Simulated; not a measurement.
# subAg2Se4SnZnsg82n8: the cell at several levels of theory, part 2 of 4

Plane waves. Earlier steps stand in the parts before.

## 3. Relaxing with r2SCAN

Start: the result of step 2.

The input, input.yaml:

```yaml
crystal:
  lattice:
    - [-3.0538520964, 3.0538520964, 5.83506743]
    - [3.0538520964, -3.0538520964, 5.83506743]
    - [3.0538520964, 3.0538520964, -5.83506743]
  atoms:
    - { symbol: Zn, position: [0.75, 0.25, 0.5] }
    - { symbol: Ag, position: [0.25, 0.75, 0.5] }
    - { symbol: Ag, position: [0.0, 0.0, 0.0] }
    - { symbol: Sn, position: [0.5, 0.5, 0.0] }
    - { symbol: Se, position: [0.6271463506, 0.6035865761, 0.4899165035] }
    - { symbol: Se, position: [0.1136700726, 0.1372298471, 0.5100834965] }
    - { symbol: Se, position: [0.8627701529, 0.3728536494, -0.0235597745] }
    - { symbol: Se, position: [0.3964134239, 0.8863299274, 1.0235597745] }
kpoints:
  mp_grid: { grid: [6, 6, 6] }
hamiltonian:
  xc: r2scan
scf:
  occupations: { method: fermi_dirac, width: 0.02 }
relax:
  f_tol: 0.005
  cell: {}
```

Run with:

```bash
> dft run input.yaml --threads 8 --pin off --max-ram 20275MiB --backend cpu --events-out ev --progress --plain --runs-dir out
```

The log of the run:

```text
Warning: RAYON_NUM_THREADS=8 ignored (pool sized by the plan → 8); use --threads N
Engine: dft, x86_64-unknown-linux-gnu
Pseudopotentials: kind: paw
Pseudopotential: Zn, paw, valence charge 12, recommended cutoff 500 eV (meta_gga), Zn.paw
Pseudopotential: Ag, paw, valence charge 19, recommended cutoff 500 eV (meta_gga), Ag.paw
Pseudopotential: Sn, paw, valence charge 14, recommended cutoff 500 eV (meta_gga), Sn.paw
Pseudopotential: Se, paw, valence charge 16, recommended cutoff 500 eV (meta_gga), Se.paw
Functional definition: r2SCAN
  parameter k0 = 0.174
  parameter k1 = 0.065
  parameter a1 = 4.9479
  exchange = r2scan_x(k0 = k0, k1 = k1, a1 = a1)
  correlation = r2scan_c
Crystal: 8 atoms, lattice volume = 217.672 Å³
Basis set: ecut = 500 eV, 5549 PW (Γ), exchange–correlation on 216×216×216 points (64 copies of the dense FFT grid, shifted against one another)
Bands: 77, of which v1, the nominal top of the filled ones, is band 64 counted from 1 (63 counted from 0)
Symmetry: 4 space group operations
Space group: I-4 (ITA 82), of the structure as read, at distance tolerance 6.0e-5 Å
k-points: 36 of 216 (time reversal used)
Non-local potential: Zn, projectors of the file, l = 0: 2, l = 1: 2, l = 2: 3, l = 3: 1
Non-local potential: Ag, projectors of the file, l = 0: 3, l = 1: 2, l = 2: 2, l = 3: 1
Non-local potential: Sn, projectors of the file, l = 0: 2, l = 1: 2, l = 2: 2, l = 3: 2
Non-local potential: Se, projectors of the file, l = 0: 2, l = 1: 2, l = 2: 3, l = 3: 1
PAW form: soft (Blöchl's): semilocal exchange-correlation on the pseudo side does not see the compensation charge
PAW frozen core: Zn, regenerated for the run's functional (the file was generated under x = pbe(κ = 0.804, μ = 0.2195149727645171), c = pbe(β = 0.06672455060314922))
PAW frozen core: Ag, regenerated for the run's functional (the file was generated under x = pbe(κ = 0.804, μ = 0.2195149727645171), c = pbe(β = 0.06672455060314922))
PAW frozen core: Sn, regenerated for the run's functional (the file was generated under x = pbe(κ = 0.804, μ = 0.2195149727645171), c = pbe(β = 0.06672455060314922))
PAW frozen core: Se, regenerated for the run's functional (the file was generated under x = pbe(κ = 0.804, μ = 0.2195149727645171), c = pbe(β = 0.06672455060314922))
PAW one-centre angular grid: Zn, 590 points (default); XC on 261 of its mesh's 2673 points in the sphere
PAW one-centre angular grid: Ag, 590 points (default); XC on 160 Gauss nodes
PAW one-centre angular grid: Sn, 590 points (default); XC on 249 of its mesh's 2787 points in the sphere
PAW one-centre angular grid: Se, 590 points (default); XC on 160 Gauss nodes
Initial density: superposition of atomic densities (neutral atoms: chi_scale 0, normalization atom), corrected by the library's trained network
Initial wavefunctions: pseudopotential atomic-orbital guess
Functional: x = r2scan, c = r2scan; τ floored in thin density (d = 2e-4 eV/Å³)
SCF iter   1: F=—  HF=-46488.206600 eV  |F-HF|=—  |Δ(HF+E_count)|=         —  Δρ=8.93e-3  dr2=1.30e-1  dr2_τ=1.85e-2  ethr=1.77e-3  ⟨swp⟩=6.1  Hψ=10046  notcnv=0  defer=29
preconditioner: auto → Resta (q_TF=auto, 2.497 Å⁻¹)  ε∞=3.9  [insulator: Δε(μ)=0.362 eV  Ē_g=12.627 eV  σ=0.020 eV  W_gap=1.00  n_scr=60 (ndim 8)  ℏωp=21.4 eV  f_vac=0.165  D(μ)=0.00/eV (n_scr^D=0)  ε∞_Penn≈3.9]
SCF iter   2: F=—  HF=-46488.197976 eV  |F-HF|=—  |Δ(HF+E_count)|=   8.62e-3  Δρ=2.94e-3  dr2=1.15e-2  dr2_τ=1.79e-3  ethr=1.01e-4  ⟨swp⟩=2.7  Hψ=4549  notcnv=0  defer=246
SCF iter   3: F=—  HF=-46488.197535 eV  |F-HF|=—  |Δ(HF+E_count)|=   4.41e-4  Δρ=2.17e-3  dr2=5.65e-3  dr2_τ=1.98e-4  ethr=8.99e-6  ⟨swp⟩=2.0  Hψ=3720  notcnv=0  defer=138
automatic band count: iteration 3 solves 74 bands in place of 77: the levels show a gap, and the empty bands left out lie too high to hold charge; the band table lists the bands solved (type scf.n_extra_bands for more)
SCF iter   4: F=—  HF=-46488.197545 eV  |F-HF|=—  |Δ(HF+E_count)|=   9.87e-6  Δρ=4.60e-4  dr2=4.79e-4  dr2_τ=2.24e-5  ethr=4.42e-6  ⟨swp⟩=2.0  Hψ=4283  notcnv=0  defer=142
SCF iter   5: F=—  HF=-46488.197582 eV  |F-HF|=—  |Δ(HF+E_count)|=   3.75e-5  Δρ=1.64e-4  dr2=7.90e-5  dr2_τ=1.87e-6  ethr=3.75e-7  ⟨swp⟩=2.0  Hψ=3628  notcnv=0  defer=142
SCF iter   6: F=—  HF=-46488.197535 eV  |F-HF|=—  |Δ(HF+E_count)|=   4.70e-5  Δρ=5.08e-5  dr2=7.04e-6  dr2_τ=2.00e-7  ethr=6.17e-8  ⟨swp⟩=2.0  Hψ=3671  notcnv=0  defer=142
SCF iter   7: F=—  HF=-46488.197537 eV  |F-HF|=—  |Δ(HF+E_count)|=   1.11e-6  Δρ=1.43e-5  dr2=6.53e-7  dr2_τ=2.04e-8  ethr=5.50e-9  ⟨swp⟩=2.0  Hψ=4803  notcnv=0  defer=142
SCF iter   8: F=—  HF=-46488.197537 eV  |F-HF|=—  |Δ(HF+E_count)|=   1.50e-7  Δρ=7.31e-6  dr2=1.47e-7  dr2_τ=3.05e-9  ethr=7.81e-11  ⟨swp⟩=5.0  Hψ=10462  notcnv=0
SCF iter   9: F=-46488.197537 eV  HF=-46488.197537 eV  |F-HF|=1.76e-9  |Δ(HF+E_count)|=   6.55e-8  Δρ=1.69e-6  dr2=9.10e-9  dr2_τ=3.65e-10  ethr=7.81e-11  ⟨swp⟩=4.0  Hψ=8724  notcnv=0
SCF 1 converged in 9 iterations: F = -46488.197537 eV  dr2 = 9.10e-9
relax step   1: F+E_penalty+E_count = -46488.19753676 eV  Δ(F+E_penalty+E_count) = +0.000e0 eV  max|allowed force component| = 1.996e-1 eV/Å  Δτ_max = 0.0000 Å  P = -1.745 GPa  Ω = 217.672 Å³  (9 SCF iters, dr2 threshold 1.00e-7 eV, accepted)
Crystal: 8 atoms, lattice volume = 208.705 Å³
Basis set: ecut = 500 eV, 5277 PW (Γ), exchange–correlation on 216×216×216 points (64 copies of the dense FFT grid, shifted against one another)
Initial density: handed on by an earlier stage of this run
Initial wavefunctions: those handed on with the density
iter 1 solved again at ethr=6.15e-6 eV; its pass at ethr=3.10e-3 eV (dr2=7.87e-3 eV) is discarded
SCF iter   1: F=—  HF=-46488.063604 eV  |F-HF|=—  |Δ(HF+E_count)|=         —  Δρ=2.16e-3  dr2=7.92e-3  dr2_τ=1.13e-1  ethr=6.15e-6  ⟨swp⟩=3.0  Hψ=13772  notcnv=0
automatic band count: iteration 1 solves 74 bands in place of 77: the levels show a gap, and the empty bands left out lie too high to hold charge; the band table lists the bands solved (type scf.n_extra_bands for more)
preconditioner: auto → Resta (q_TF=auto, 2.515 Å⁻¹)  ε∞=4.2  [insulator: Δε(μ)=0.474 eV  Ē_g=12.127 eV  σ=0.020 eV  W_gap=1.00  n_scr=60 (ndim 8)  ℏωp=21.8 eV  f_vac=0.150  D(μ)=0.00/eV (n_scr^D=0)  ε∞_Penn≈4.2]
SCF iter   2: F=—  HF=-46488.226881 eV  |F-HF|=—  |Δ(HF+E_count)|=   1.63e-1  Δρ=1.49e-3  dr2=3.91e-3  dr2_τ=9.28e-5  ethr=6.15e-6  ⟨swp⟩=3.2  Hψ=5823  notcnv=0
SCF iter   3: F=—  HF=-46488.226658 eV  |F-HF|=—  |Δ(HF+E_count)|=   2.23e-4  Δρ=7.72e-4  dr2=1.05e-3  dr2_τ=2.42e-5  ethr=3.05e-6  ⟨swp⟩=2.0  Hψ=3618  notcnv=0
SCF iter   4: F=—  HF=-46488.226937 eV  |F-HF|=—  |Δ(HF+E_count)|=   2.79e-4  Δρ=2.16e-4  dr2=7.34e-5  dr2_τ=6.72e-6  ethr=8.18e-7  ⟨swp⟩=2.0  Hψ=4124  notcnv=0
SCF iter   5: F=—  HF=-46488.226873 eV  |F-HF|=—  |Δ(HF+E_count)|=   6.40e-5  Δρ=1.14e-4  dr2=2.32e-5  dr2_τ=4.25e-7  ethr=5.74e-8  ⟨swp⟩=2.0  Hψ=3636  notcnv=0
SCF iter   6: F=—  HF=-46488.226868 eV  |F-HF|=—  |Δ(HF+E_count)|=   4.68e-6  Δρ=7.79e-5  dr2=8.49e-6  dr2_τ=1.74e-7  ethr=1.81e-8  ⟨swp⟩=2.0  Hψ=3634  notcnv=0
SCF iter   7: F=—  HF=-46488.226869 eV  |F-HF|=—  |Δ(HF+E_count)|=   3.83e-7  Δρ=2.36e-5  dr2=1.09e-6  dr2_τ=3.13e-8  ethr=6.63e-9  ⟨swp⟩=2.7  Hψ=4664  notcnv=0
SCF iter   8: F=-46488.226869 eV  HF=-46488.226869 eV  |F-HF|=1.97e-8  |Δ(HF+E_count)|=   2.57e-7  Δρ=8.27e-6  dr2=1.26e-7  dr2_τ=2.29e-9  ethr=6.25e-10  ⟨swp⟩=4.0  Hψ=8728  notcnv=0
SCF 2 converged in 8 iterations: F = -46488.226869 eV  dr2 = 1.26e-7
relax step   2: F+E_penalty+E_count = -46488.22686912 eV  Δ(F+E_penalty+E_count) = -2.933e-2 eV  max|allowed force component| = 1.952e-1 eV/Å  Δτ_max = 0.0360 Å  P = +0.847 GPa  Ω = 208.705 Å³  energy of the carried Pulay correction = +1.258e-3 eV  (8 SCF iters, dr2 threshold 8.00e-7 eV, accepted)
Crystal: 8 atoms, lattice volume = 211.167 Å³
Basis set: ecut = 500 eV, 5349 PW (Γ), exchange–correlation on 216×216×216 points (64 copies of the dense FFT grid, shifted against one another)
iter 1 solved again at ethr=1.52e-6 eV; its pass at ethr=3.10e-3 eV (dr2=1.94e-3 eV) is discarded
SCF iter   1: F=—  HF=-46488.227672 eV  |F-HF|=—  |Δ(HF+E_count)|=         —  Δρ=1.23e-3  dr2=1.90e-3  dr2_τ=1.36e-2  ethr=1.52e-6  ⟨swp⟩=2.7  Hψ=11704  notcnv=0
automatic band count: iteration 1 solves 74 bands in place of 77: the levels show a gap, and the empty bands left out lie too high to hold charge; the band table lists the bands solved (type scf.n_extra_bands for more)
preconditioner: auto → Resta (q_TF=auto, 2.510 Å⁻¹)  ε∞=4.2  [insulator: Δε(μ)=0.450 eV  Ē_g=12.034 eV  σ=0.020 eV  W_gap=1.00  n_scr=60 (ndim 8)  ℏωp=21.7 eV  f_vac=0.158  D(μ)=0.00/eV (n_scr^D=0)  ε∞_Penn≈4.2]
SCF iter   2: F=—  HF=-46488.245308 eV  |F-HF|=—  |Δ(HF+E_count)|=   1.76e-2  Δρ=7.19e-4  dr2=7.26e-4  dr2_τ=1.37e-5  ethr=1.49e-6  ⟨swp⟩=2.0  Hψ=5328  notcnv=0
SCF iter   3: F=—  HF=-46488.245267 eV  |F-HF|=—  |Δ(HF+E_count)|=   4.11e-5  Δρ=3.15e-4  dr2=1.43e-4  dr2_τ=4.82e-6  ethr=5.67e-7  ⟨swp⟩=3.0  Hψ=5019  notcnv=0
SCF iter   4: F=—  HF=-46488.245331 eV  |F-HF|=—  |Δ(HF+E_count)|=   6.42e-5  Δρ=8.20e-5  dr2=1.17e-5  dr2_τ=7.91e-7  ethr=1.12e-7  ⟨swp⟩=2.0  Hψ=4692  notcnv=0
SCF iter   5: F=—  HF=-46488.245336 eV  |F-HF|=—  |Δ(HF+E_count)|=   4.65e-6  Δρ=4.12e-5  dr2=2.67e-6  dr2_τ=4.44e-8  ethr=9.11e-9  ⟨swp⟩=2.0  Hψ=3636  notcnv=0
SCF iter   6: F=—  HF=-46488.245336 eV  |F-HF|=—  |Δ(HF+E_count)|=   2.53e-7  Δρ=2.55e-5  dr2=9.22e-7  dr2_τ=2.15e-8  ethr=6.25e-10  ⟨swp⟩=5.0  Hψ=9917  notcnv=0
SCF iter   7: F=-46488.245336 eV  HF=-46488.245336 eV  |F-HF|=1.61e-8  |Δ(HF+E_count)|=   6.37e-8  Δρ=7.48e-6  dr2=1.19e-7  dr2_τ=2.86e-9  ethr=6.25e-10  ⟨swp⟩=4.0  Hψ=8384  notcnv=0
SCF 3 converged in 7 iterations: F = -46488.245336 eV  dr2 = 1.19e-7
relax step   3: F+E_penalty+E_count = -46488.24533574 eV  Δ(F+E_penalty+E_count) = -1.847e-2 eV  max|allowed force component| = 1.034e-2 eV/Å  Δτ_max = 0.0240 Å  P = -0.056 GPa  Ω = 211.167 Å³  energy of the carried Pulay correction = +9.075e-4 eV  (7 SCF iters, dr2 threshold 8.00e-7 eV, accepted)
Crystal: 8 atoms, lattice volume = 210.970 Å³
Basis set: ecut = 500 eV, 5341 PW (Γ), exchange–correlation on 216×216×216 points (64 copies of the dense FFT grid, shifted against one another)
iter 1 solved again at ethr=1.62e-8 eV; its pass at ethr=3.10e-3 eV (dr2=2.08e-5 eV) is discarded
SCF iter   1: F=—  HF=-46488.245138 eV  |F-HF|=—  |Δ(HF+E_count)|=         —  Δρ=1.28e-4  dr2=2.06e-5  dr2_τ=4.19e-4  ethr=1.62e-8  ⟨swp⟩=3.0  Hψ=12701  notcnv=0
automatic band count: iteration 1 solves 74 bands in place of 77: the levels show a gap, and the empty bands left out lie too high to hold charge; the band table lists the bands solved (type scf.n_extra_bands for more)
preconditioner: auto → Resta (q_TF=auto, 2.510 Å⁻¹)  ε∞=4.2  [insulator: Δε(μ)=0.443 eV  Ē_g=12.044 eV  σ=0.020 eV  W_gap=1.00  n_scr=60 (ndim 8)  ℏωp=21.7 eV  f_vac=0.157  D(μ)=0.00/eV (n_scr^D=0)  ε∞_Penn≈4.2]
SCF iter   2: F=—  HF=-46488.245655 eV  |F-HF|=—  |Δ(HF+E_count)|=   5.17e-4  Δρ=7.68e-5  dr2=1.05e-5  dr2_τ=4.05e-7  ethr=1.61e-8  ⟨swp⟩=3.0  Hψ=5488  notcnv=0
SCF iter   3: F=—  HF=-46488.245657 eV  |F-HF|=—  |Δ(HF+E_count)|=   1.85e-6  Δρ=3.93e-5  dr2=3.26e-6  dr2_τ=8.74e-8  ethr=8.17e-9  ⟨swp⟩=2.6  Hψ=4321  notcnv=0
SCF iter   4: F=—  HF=-46488.245658 eV  |F-HF|=—  |Δ(HF+E_count)|=   1.60e-6  Δρ=1.66e-5  dr2=4.91e-7  dr2_τ=3.62e-8  ethr=2.54e-9  ⟨swp⟩=2.0  Hψ=3816  notcnv=0
SCF iter   5: F=—  HF=-46488.245658 eV  |F-HF|=—  |Δ(HF+E_count)|=   1.72e-8  Δρ=5.37e-6  dr2=4.59e-8  dr2_τ=9.46e-10  ethr=3.84e-10  ⟨swp⟩=2.0  Hψ=4898  notcnv=0
SCF iter   6: F=-46488.245658 eV  HF=-46488.245659 eV  |F-HF|=7.61e-9  |Δ(HF+E_count)|=   1.49e-8  Δρ=3.18e-6  dr2=1.35e-8  dr2_τ=4.21e-10  ethr=3.31e-11  ⟨swp⟩=5.0  Hψ=10038  notcnv=0
SCF 4 converged in 6 iterations: F = -46488.245658 eV  dr2 = 1.35e-8
relax step   4: F+E_penalty+E_count = -46488.24565850 eV  Δ(F+E_penalty+E_count) = -3.228e-4 eV  max|allowed force component| = 3.859e-3 eV/Å  Δτ_max = 0.0011 Å  P = -0.000 GPa  Ω = 210.970 Å³  energy of the carried Pulay correction = +9.354e-4 eV  (6 SCF iters, dr2 threshold 4.24e-8 eV, accepted)
Crystal: 8 atoms, lattice volume = 210.933 Å³
Basis set: ecut = 500 eV, 5325 PW (Γ), exchange–correlation on 216×216×216 points (64 copies of the dense FFT grid, shifted against one another)
iter 1 solved again at ethr=1.42e-8 eV; its pass at ethr=3.10e-3 eV (dr2=1.82e-5 eV) is discarded
SCF iter   1: F=—  HF=-46488.245355 eV  |F-HF|=—  |Δ(HF+E_count)|=         —  Δρ=1.33e-4  dr2=2.00e-5  dr2_τ=4.04e-4  ethr=1.42e-8  ⟨swp⟩=3.0  Hψ=12570  notcnv=0
automatic band count: iteration 1 solves 74 bands in place of 77: the levels show a gap, and the empty bands left out lie too high to hold charge; the band table lists the bands solved (type scf.n_extra_bands for more)
preconditioner: auto → Resta (q_TF=auto, 2.510 Å⁻¹)  ε∞=4.2  [insulator: Δε(μ)=0.446 eV  Ē_g=12.044 eV  σ=0.020 eV  W_gap=1.00  n_scr=60 (ndim 8)  ℏωp=21.7 eV  f_vac=0.157  D(μ)=0.00/eV (n_scr^D=0)  ε∞_Penn≈4.2]
SCF iter   2: F=—  HF=-46488.245829 eV  |F-HF|=—  |Δ(HF+E_count)|=   4.75e-4  Δρ=7.18e-5  dr2=8.41e-6  dr2_τ=4.05e-7  ethr=1.42e-8  ⟨swp⟩=3.0  Hψ=5557  notcnv=0
SCF iter   3: F=—  HF=-46488.245759 eV  |F-HF|=—  |Δ(HF+E_count)|=   7.01e-5  Δρ=3.69e-5  dr2=2.72e-6  dr2_τ=6.05e-8  ethr=6.57e-9  ⟨swp⟩=2.0  Hψ=3911  notcnv=0
SCF iter   4: F=—  HF=-46488.245761 eV  |F-HF|=—  |Δ(HF+E_count)|=   1.76e-6  Δρ=1.03e-5  dr2=2.12e-7  dr2_τ=9.92e-9  ethr=2.13e-9  ⟨swp⟩=2.0  Hψ=3816  notcnv=0
SCF iter   5: F=—  HF=-46488.245761 eV  |F-HF|=—  |Δ(HF+E_count)|=   3.77e-8  Δρ=4.56e-6  dr2=3.43e-8  dr2_τ=1.15e-9  ethr=1.65e-10  ⟨swp⟩=2.0  Hψ=4966  notcnv=0
SCF iter   6: F=—  HF=-46488.245761 eV  |F-HF|=—  |Δ(HF+E_count)|=   6.80e-9  Δρ=2.05e-6  dr2=5.89e-9  dr2_τ=1.28e-10  ethr=2.68e-11  ⟨swp⟩=2.1  Hψ=3638  notcnv=0
SCF iter   7: F=—  HF=-46488.245761 eV  |F-HF|=—  |Δ(HF+E_count)|=  4.07e-10  Δρ=8.63e-7  dr2=1.33e-9  dr2_τ=3.78e-11  ethr=4.60e-12  ⟨swp⟩=2.0  Hψ=3711  notcnv=0
SCF iter   8: F=-46488.245761 eV  HF=-46488.245761 eV  |F-HF|=2.91e-11  |Δ(HF+E_count)|=  9.02e-10  Δρ=1.90e-7  dr2=6.52e-11  dr2_τ=2.42e-12  ethr=1.00e-12  ⟨swp⟩=3.9  Hψ=11484  notcnv=0
SCF 5 converged in 8 iterations: F = -46488.245761 eV  dr2 = 6.52e-11
relax step   5: F+E_penalty+E_count = -46488.24576100 eV  Δ(F+E_penalty+E_count) = -1.025e-4 eV  max|allowed force component| = 1.164e-3 eV/Å  Δτ_max = 0.0011 Å  P = +0.011 GPa  Ω = 210.933 Å³  energy of the carried Pulay correction = +9.407e-4 eV  (8 SCF iters, accepted)
Initial wavefunctions: pseudopotential atomic-orbital guess (no wavefunctions were taken with the density)
iter 1 solved again at ethr=8.52e-8 eV; its pass at ethr=3.10e-3 eV (dr2=1.09e-4 eV) is discarded
SCF iter   1: F=—  HF=-46488.245013 eV  |F-HF|=—  |Δ(HF+E_count)|=         —  Δρ=3.99e-5  dr2=5.41e-7  dr2_τ=3.79e-6  ethr=8.52e-8  ⟨swp⟩=4.0  Hψ=18856  notcnv=0
preconditioner: auto → Resta (q_TF=auto, 2.510 Å⁻¹)  ε∞=3.9  [insulator: Δε(μ)=0.445 eV  Ē_g=12.695 eV  σ=0.020 eV  W_gap=1.00  n_scr=60 (ndim 8)  ℏωp=21.7 eV  f_vac=0.157  D(μ)=0.00/eV (n_scr^D=0)  ε∞_Penn≈3.9]
SCF iter   2: F=—  HF=-46488.244923 eV  |F-HF|=—  |Δ(HF+E_count)|=   8.93e-5  Δρ=2.39e-5  dr2=3.13e-7  dr2_τ=1.06e-7  ethr=4.23e-10  ⟨swp⟩=2.0  Hψ=5076  notcnv=0
SCF iter   3: F=—  HF=-46488.244924 eV  |F-HF|=—  |Δ(HF+E_count)|=   2.33e-7  Δρ=6.68e-6  dr2=3.22e-8  dr2_τ=8.86e-9  ethr=2.44e-10  ⟨swp⟩=2.0  Hψ=3736  notcnv=0
SCF iter   4: F=—  HF=-46488.244924 eV  |F-HF|=—  |Δ(HF+E_count)|=   3.29e-8  Δρ=9.06e-7  dr2=8.38e-10  dr2_τ=2.85e-10  ethr=2.51e-11  ⟨swp⟩=2.0  Hψ=3744  notcnv=0
SCF iter   5: F=—  HF=-46488.244924 eV  |F-HF|=—  |Δ(HF+E_count)|=   1.14e-9  Δρ=4.18e-7  dr2=1.05e-10  dr2_τ=3.06e-11  ethr=1.00e-12  ⟨swp⟩=2.0  Hψ=4929  notcnv=0
SCF iter   6: F=-46488.244924 eV  HF=-46488.244924 eV  |F-HF|=1.46e-11  |Δ(HF+E_count)|=  4.66e-10  Δρ=1.61e-7  dr2=3.13e-11  dr2_τ=3.93e-12  ethr=1.00e-12  ⟨swp⟩=4.9  Hψ=9961  notcnv=0
SCF 6 converged in 6 iterations: F = -46488.244924 eV  dr2 = 3.13e-11
relax step   6: F+E_penalty+E_count = -46488.24492358 eV  Δ(F+E_penalty+E_count) = +8.374e-4 eV  max|allowed force component| = 1.189e-3 eV/Å  Δτ_max = 0.0000 Å  P = +0.006 GPa  Ω = 210.933 Å³  stress off target by 9.80e-3 GPa  SCF on the basis re-selected at this cell (its energy is not comparable with the rows above)  (6 SCF iters)
basis re-selected at this cell: Δ(F+E_penalty+E_count) = +8.374e-4 eV, ΔP = -0.004 GPa vs the last step (what re-selecting the basis moved, of the pressure what is left beyond the Pulay correction that the steps carried, after the strain that the cell walked since its last selection, with what the two solves' SCF thresholds leave and, on support functions, any second-order correction that the steps lacked; it is no measure of the basis error at this ecutwfc). This SCF's stress stands 9.80e-3 GPa from its target on what of the cell is left free (relax.cell.stress_tol is 5.00e-2 GPa) and its largest allowed force component is 1.19e-3 eV/Å (relax.f_tol is 5.00e-3 eV/Å): within both
SCF converged after 6 iterations
Free energy (F): -46488.244924 eV
Harris-Foulkes:  -46488.244924 eV  (|F-HF|=1.46e-11)
Internal energy: -46488.244924 eV  (E = F + TS)
E sigma→0 (E₀):  -46488.244924 eV
Entropy (-TS):   -0.000000 eV (-0.000 meV/atom)
Fermi energy:    7.625844 eV
--- Per-component energies (eV) ---
  E_band       = -2560.900610
  E_kinetic    = 1847.090118
  E_local      = -19807.395118  (includes V_loc(G=0)·N_el)
  E_nonlocal   = -1626.803507
  E_hartree    = 9437.268054
  E_xc         = -1244.094780
  E_vxc        = -1101.017545  (∫ρ·V_xc dr)
  E_paw        = -21563.305483  (= ΣΔE_a)
  E_vpaw       = -815.354270  (= ΣTr[D̂ρ^β])
  E_aug_tail   = -0.000767  (compensation charges beyond the density's cutoff)
  E_vtau       = 68.044856  (kinetic-family band-sum trace: ∫τ·v_τ [+ j·A + Jᵃ·Aᵃ] dr)
  E_ewald      = -13523.478439
  E_core_change = -7.525001  (= ΣΔE_core)
  E_smearing   = -0.000000  (= −TS)
  E_closure    = -0.000000  (closes the sum)
  Σ components = -46488.244924   (vs F -46488.244924, Δ=0.00e0)
--- Forces (eV/Å), atoms counted from 1 ---
  atom   1  Zn    -0.00000000    -0.00000000     0.00000000
  atom   2  Ag    -0.00000000     0.00000000     0.00000000
  atom   3  Ag    -0.00000000    -0.00000000     0.00000000
  atom   4  Sn    -0.00000000    -0.00000000     0.00000000
  atom   5  Se     0.00054651     0.00078557    -0.00118912
  atom   6  Se    -0.00054651    -0.00078557    -0.00118912
  atom   7  Se    -0.00078557     0.00054651     0.00118912
  atom   8  Se     0.00078557    -0.00054651     0.00118912
  max |Σ_I F_I| component: 2.14e-17 eV/Å
--- Stress (GPa, compression-positive) ---
        0.009805       0.000000      -0.000000
       -0.000000       0.009805      -0.000000
       -0.000000      -0.000000      -0.000495
  P = ⅓ Tr σ = 0.0064 GPa (0.064 kbar)
--- Relaxed structure (5 steps of the walk, 5 accepted, 1 SCFs on fresh bases) ---
  F+E_penalty+E_count = -46488.24492358 eV   max|allowed force component| = 1.189e-3 eV/Å   (the final SCF, on the basis selected at the relaxed cell)
  cell:  # Å, volume = 210.9325 Å³
    - [-3.0357935347891285, 3.0357935347891285, 5.721885018406989]
    - [3.0357935347891285, -3.0357935347891285, 5.721885018406989]
    - [3.0357935347891285, 3.0357935347891285, -5.721885018406989]
  atoms:
    - { symbol: Zn, position: [0.7499999999999999, 0.24999999999999994, 0.49999999999999994] }
    - { symbol: Ag, position: [0.24999999999999994, 0.7499999999999999, 0.49999999999999994] }
    - { symbol: Ag, position: [2.218923302153502e-21, -2.7736541276932494e-21, -5.547308255397472e-22] }
    - { symbol: Sn, position: [0.4999999999999999, 0.4999999999999999, -5.547308255402261e-22] }
    - { symbol: Se, position: [0.6268164530866275, 0.6004158576993051, 0.4861384303782166] }
    - { symbol: Se, position: [0.11427742732108828, 0.14067802270841073, 0.5138615696217832] }
    - { symbol: Se, position: [0.8593219772915891, 0.3731835469133724, -0.02640059538732245] }
    - { symbol: Se, position: [0.3995841423006949, 0.8857225726789114, 1.026400595387322] }
```

Wall time 48 s (8 threads of Intel Xeon Platinum 8488C (Sapphire Rapids), shared host); peak memory 2 GiB.

The path of the relaxation:

| step | energy change (meV/atom) | largest force (eV/Å) | pressure (GPa) | volume (Å³/atom) |
| --- | --- | --- | --- | --- |
| 1 | 0.0 | 0.1996 | -1.75 | 27.209 |
| 2 | -3.7 | 0.1952 | 0.85 | 26.088 |
| 3 | -6.0 | 0.0103 | -0.06 | 26.396 |
| 4 | -6.0 | 0.0039 | 0.00 | 26.371 |
| 5 | -6.0 | 0.0012 | 0.01 | 26.367 |
| 6 | -5.9 | 0.0012 | 0.01 | 26.367 |

Step 6 solves the same cell on a plane-wave basis chosen anew, so the energy can jump there without a move.

The table lists every geometry solved, with passes on a fresh basis, whose energies don't compare exactly with the rows above.

```
                       before   after   change
                a (Å)   6.108   6.072  -0.59 %
                c (Å)  11.670  11.444  -1.94 %
     volume (Å³/atom)  27.209  26.367  -3.10 %
shortest distance (Å)   2.492   2.458  -1.37 %
          space group     I-4     I-4     same
```

(Part 2 of 4 ends here.)
